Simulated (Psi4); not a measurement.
# GaSiH3F2 (SMILES [F][Ga]([F])[SiH3]) at MP2/aug-cc-pVDZ (density fitting with cc-pvtz-jkfit, density fitting for correlation, sweep point 4)

What is the vertical singlet–triplet gap of GaSiH3F2 at MP2/aug-cc-pVDZ (density fitting with cc-pvtz-jkfit, density fitting for correlation, sweep point 4)? 

The results are computed with Psi4 1.11.

6 further runs of the same task are left out: 2 for a known fault of the program, 2 that didn't finish, 2 set aside as unsound or not needed.

## (1) The structure to begin with

The species is GaSiH3F2 (7 atoms), meant as a singlet with charge 0. SMILES: `[F][Ga]([F])[SiH3]`. The shape is that of a PBE0-D4/def2-TZVP optimisation.

Bond lengths: F1–Ga2 1.750 Å, Ga2–F3 1.749 Å, Ga2–Si4 2.387 Å, Si4–H5 1.483 Å, Si4–H6 1.483 Å, Si4–H7 1.484 Å. Angles: F1–Ga2–F3 110.4°, F1–Ga2–Si4 124.5°, F3–Ga2–Si4 125.2°, Ga2–Si4–H5 109.3°, Ga2–Si4–H6 108.8°, Ga2–Si4–H7 107.8°, H5–Si4–H6 110.6°, H5–Si4–H7 110.2°, H6–Si4–H7 110.0°.

## (2) A single-point energy at MP2/aug-cc-pVDZ (density fitting with cc-pvtz-jkfit, density fitting for correlation, sweep point 4)

Contents of input.inp:

```
memory 1.6 GB

molecule molecule1 {
  0 1
  F      0.337700    -1.716900     2.042000
  Ga     0.749800    -0.872200     0.566000
  F      2.304600    -1.409500    -0.029300
  Si    -0.636100     0.761900    -0.486900
  H      0.191200     1.594100    -1.392900
  H     -1.267600     1.599600     0.561500
  H     -1.679500     0.043100    -1.260400
  symmetry c1
}

set {
  basis aug-cc-pVDZ
  puream true
  scf_type df
  num_frozen_docc 16
  df_basis_scf cc-pvtz-jkfit
}

energy('mp2')
```

Command:

```console
psi4 -i input.inp -o input.out -n 1
```

input.out:

```text
[...]
  Running in c1 symmetry.
[...]
  Nuclear repulsion =  353.836782316997471
[...]
  Multiplicity = 1
[...]
  Nalpha       = 33
  Nbeta        = 33
[...]
    Number of basis functions: 136
[...]
   @DF-RHF iter   1: -2412.33420377435323   -4.73726e+00   7.90794e-03 DIIS/ADIIS
[...]
   @DF-RHF iter  11: -2412.89619176409269   -2.27374e-12   6.95068e-09 DIIS
[...]
    Orbital Energies [Eh]
    ---------------------
    Doubly Occupied:
       1A   -378.913786     2A    -68.817682     3A    -48.257685
       4A    -42.588612     5A    -42.585235     6A    -42.584997
       7A    -26.259208     8A    -26.259013     9A     -6.467954
      10A     -6.166178    11A     -4.564553    12A     -4.558175
      13A     -4.557472    14A     -4.272321    15A     -4.271960
      16A     -4.271906    17A     -1.534856    18A     -1.530974
      19A     -1.266901    20A     -1.265369    21A     -1.264385
      22A     -1.260615    23A     -1.254086    24A     -0.757463
      25A     -0.680404    26A     -0.626128    27A     -0.614702
      28A     -0.611599    29A     -0.596169    30A     -0.590007
      31A     -0.515841    32A     -0.514975    33A     -0.438320
[...]
  @DF-RHF Final Energy: -2412.89619176409269
   => Energetics <=
    Nuclear Repulsion Energy =            353.8367823169974713
    One-Electron Energy =               -4072.0268813553075233
    Two-Electron Energy =                1305.2939072742176450
    Total Energy =                      -2412.8961917640926913
[...]
 Multipole Moments:
 ------------------------------------------------------------------------------------
     Multipole            Electronic (a.u.)      Nuclear  (a.u.)        Total (a.u.)
 ------------------------------------------------------------------------------------
 L = 1.  Multiply by 2.5417464519 to convert [e a0] to [Debye]
 Dipole X            :          5.8334255           -6.6975421           -0.8641167
 Dipole Y            :         -6.7977465            7.8557275            1.0579810
 Dipole Z            :          4.4086866           -5.0778803           -0.6691937
 Magnitude           :                                                    1.5211317
[...]
```

It took 6.9 s on 1 thread of AMD EPYC 7R43 (Zen 3), shared host; peak memory 0.35 GiB.

## (3) The triplet, same level

Contents of f2gah3si.inp:

```
memory 1600 mb

molecule molecule1 {
  0 3
  F      0.337700    -1.716900     2.042000
  Ga     0.749800    -0.872200     0.566000
  F      2.304600    -1.409500    -0.029300
  Si    -0.636100     0.761900    -0.486900
  H      0.191200     1.594100    -1.392900
  H     -1.267600     1.599600     0.561500
  H     -1.679500     0.043100    -1.260400
  symmetry c1
}

set reference uhf
set puream true
set scf_type df
set num_frozen_docc 16
set df_basis_scf cc-pvtz-jkfit
set maxiter 100

energy("mp2/aug-cc-pVDZ")
```

Command:

```console
psi4 -i f2gah3si.inp -o f2gah3si.out -n 1
```

f2gah3si.out:

```text
[...]
  Running in c1 symmetry.
[...]
  Nuclear repulsion =  353.836782316997471
[...]
  Multiplicity = 3
[...]
  Nalpha       = 34
  Nbeta        = 32
[...]
    Number of basis functions: 136
[...]
   @DF-UHF iter   1: -2411.73776119427930   -4.14082e+00   8.63088e-03 ADIIS/DIIS
[...]
   @DF-UHF iter  20: -2412.71029465867696   -1.31877e-11   6.24302e-09 DIIS
[...]
   @S^2 Observed:                2.007457875E+00
[...]
    Orbital Energies [Eh]
    ---------------------
    Alpha Occupied:
       1A   -378.929922     2A    -68.890739     3A    -48.273119
       4A    -42.604361     5A    -42.602135     6A    -42.600532
       7A    -26.261628     8A    -26.260057     9A     -6.485688
      10A     -6.234896    11A     -4.581490    12A     -4.579917
      13A     -4.574298    14A     -4.347151    15A     -4.338819
      16A     -4.338059    17A     -1.537164    18A     -1.533456
      19A     -1.286563    20A     -1.284950    21A     -1.278242
      22A     -1.275040    23A     -1.274623    24A     -0.827820
      25A     -0.690512    26A     -0.628085    27A     -0.621493
      28A     -0.621179    29A     -0.605552    30A     -0.589657
      31A     -0.565298    32A     -0.558767    33A     -0.534645
      34A     -0.238445
[...]
  @DF-UHF Final Energy: -2412.71029465867696
   => Energetics <=
    Nuclear Repulsion Energy =            353.8367823169974713
    One-Electron Energy =               -4070.4988031877182948
    Two-Electron Energy =                1303.9517262120439227
    Total Energy =                      -2412.7102946586769576
  UHF NO Occupations:
  HONO-2 :   32  A 1.9980467
  HONO-1 :   33  A 1.0000000
[...]
 Multipole Moments:
 ------------------------------------------------------------------------------------
     Multipole            Electronic (a.u.)      Nuclear  (a.u.)        Total (a.u.)
 ------------------------------------------------------------------------------------
 L = 1.  Multiply by 2.5417464519 to convert [e a0] to [Debye]
 Dipole X            :          5.2582906           -6.6975421           -1.4392515
 Dipole Y            :         -6.3032336            7.8557275            1.5524939
 Dipole Z            :          3.9818653           -5.0778803           -1.0960150
 Magnitude           :                                                    2.3838900
[...]
```

Wall time 10 s (1 thread of AMD EPYC 7R43 (Zen 3), shared host); peak memory 0.35 GiB.

## (4) Outcome

At MP2/aug-cc-pVDZ (density fitting with cc-pvtz-jkfit, density fitting for correlation, sweep point 4), 16 core orbitals frozen:

| quantity | value |
| --- | --- |
| singlet: total energy | -2413.50730 Eh |
| singlet: HOMO energy (Hartree–Fock orbitals) | -11.93 eV |
| singlet: LUMO energy (Hartree–Fock orbitals) | 0.59 eV |
| singlet: HOMO–LUMO gap (Hartree–Fock orbitals) | 12.52 eV |
| singlet: correlation energy (16 core orbitals frozen) | -611.1 mEh |
| triplet: total energy | -2413.30686 Eh |
| triplet: HOMO energy (Hartree–Fock orbitals) (highest over α and β) | -6.49 eV |
| triplet: LUMO energy (Hartree–Fock orbitals) (lowest over α and β) | -3.28 eV |
| triplet: correlation energy (16 core orbitals frozen) | -596.6 mEh |
| triplet: ⟨S²⟩ of the reference determinant | 2.007 |
| vertical energy of the triplet above the singlet | 5.454 eV |

What this shows: At this shape the triplet lies 5.45 eV (126 kcal/mol) above the singlet.
